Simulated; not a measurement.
# C8H8: the cost of one run

Computed with an electronic-structure code (the levels named in each step, unless a step's input says otherwise).

### Step 1. The system as given

Bond lengths (14 of 15 bonds, heavy atoms first): C1–C2 1.194 Å, C3–C4 1.385 Å, C4–C5 1.385 Å, C5–C6 1.385 Å, C6–C7 1.385 Å, C3–C8 1.385 Å, C7–C8 1.385 Å, C1–H9 1.050 Å, C2–H10 1.050 Å, C3–H11 1.080 Å, C4–H12 1.080 Å, C5–H13 1.080 Å, C6–H14 1.081 Å, C7–H15 1.080 Å. Angles (14 of 20 angles, heavy atoms first): C3–C4–C5 120.0°, C4–C3–C8 120.0°, C4–C5–C6 120.0°, C5–C6–C7 120.0°, C6–C7–C8 120.0°, C3–C8–C7 120.0°, C1–C2–H10 179.6°, C2–C1–H9 179.3°, C3–C4–H12 120.0°, C5–C4–H12 120.0°, C4–C3–H11 120.0°, C8–C3–H11 120.0°, C4–C5–H13 120.0°, C6–C5–H13 120.0°.

As a file:

```xyz
16

C     2.4811   -1.1740   -0.5714
C     3.3209   -1.6389   -1.2815
C    -0.5202    1.7590    0.5427
C    -1.1595    1.0541    1.5492
C    -1.6061   -0.2358    1.3154
C    -1.4172   -0.8201    0.0739
C    -0.7752   -0.1164   -0.9316
C    -0.3249    1.1726   -0.6967
H     1.7344   -0.7650    0.0434
H     4.0641   -2.0471   -1.9010
H    -0.1729    2.7657    0.7251
H    -1.3092    1.5107    2.5169
H    -2.1013   -0.7872    2.1015
H    -1.7676   -1.8256   -0.1097
H    -0.6179   -0.5750   -1.8970
H     0.1838    1.7171   -1.4791
```

### Step 2. A rough first relaxation, PBE-D4/def2-SVP

This run stands in another session on the same molecule. It ended at:

```xyz
16

C     2.2310   -1.0257   -0.1889
C     3.2572   -1.5335   -0.6116
C    -0.3206    1.6741    0.3885
C    -0.6248    0.8097    1.4539
C    -1.2206   -0.4374    1.1986
C    -1.5115   -0.8195   -0.1216
C    -1.2065    0.0446   -1.1860
C    -0.6114    1.2912   -0.9311
H     1.3200   -0.5748    0.1863
H     4.1660   -1.9836   -0.9878
H     0.1501    2.6488    0.5881
H    -0.3938    1.1079    2.4878
H    -1.4557   -1.1160    2.0327
H    -1.9727   -1.7986   -0.3220
H    -1.4275   -0.2581   -2.2208
H    -0.3668    1.9652   -1.7661
```

### Step 3. Relaxation, HF/STO-3G

Input file input.yaml:

```yaml
crystal:
  periodic: [false, false, false]
  atoms:
    - { symbol: C, position_ang: [2.23102165, -1.02568916, -0.18889349] }
    - { symbol: C, position_ang: [3.25718082, -1.5335377, -0.61155398] }
    - { symbol: C, position_ang: [-0.32062175, 1.67407527, 0.38851814] }
    - { symbol: C, position_ang: [-0.62483177, 0.80966374, 1.45390447] }
    - { symbol: C, position_ang: [-1.22064942, -0.43735069, 1.19862223] }
    - { symbol: C, position_ang: [-1.51151879, -0.81949114, -0.12163147] }
    - { symbol: C, position_ang: [-1.2065337, 0.04458992, -1.18595816] }
    - { symbol: C, position_ang: [-0.61144326, 1.29115134, -0.93113259] }
    - { symbol: H, position_ang: [1.31995848, -0.57478922, 0.18628796] }
    - { symbol: H, position_ang: [4.16602455, -1.98357543, -0.98782506] }
    - { symbol: H, position_ang: [0.15011089, 2.64882671, 0.58808163] }
    - { symbol: H, position_ang: [-0.39377722, 1.10790674, 2.48784241] }
    - { symbol: H, position_ang: [-1.45565498, -1.11604704, 2.03268398] }
    - { symbol: H, position_ang: [-1.9727326, -1.79855459, -0.3219865] }
    - { symbol: H, position_ang: [-1.42745997, -0.2580938, -2.22076194] }
    - { symbol: H, position_ang: [-0.36680294, 1.96515507, -1.76609764] }
basis:
  gaussian: { orbitals: STO-3G }
hamiltonian:
  xc: hf
relax:
  f_tol: 0.004
  max_steps: 150
```

The run is started by

```
$ dft run input.yaml --threads 4 --pin off --max-ram 10240MiB --backend cpu --events-out ev --progress --plain --runs-dir out
```

What time and memory should one allow on 4 threads of AMD EPYC (Zen 3), shared host?

About 93 s, with a peak of 0.12 GiB.
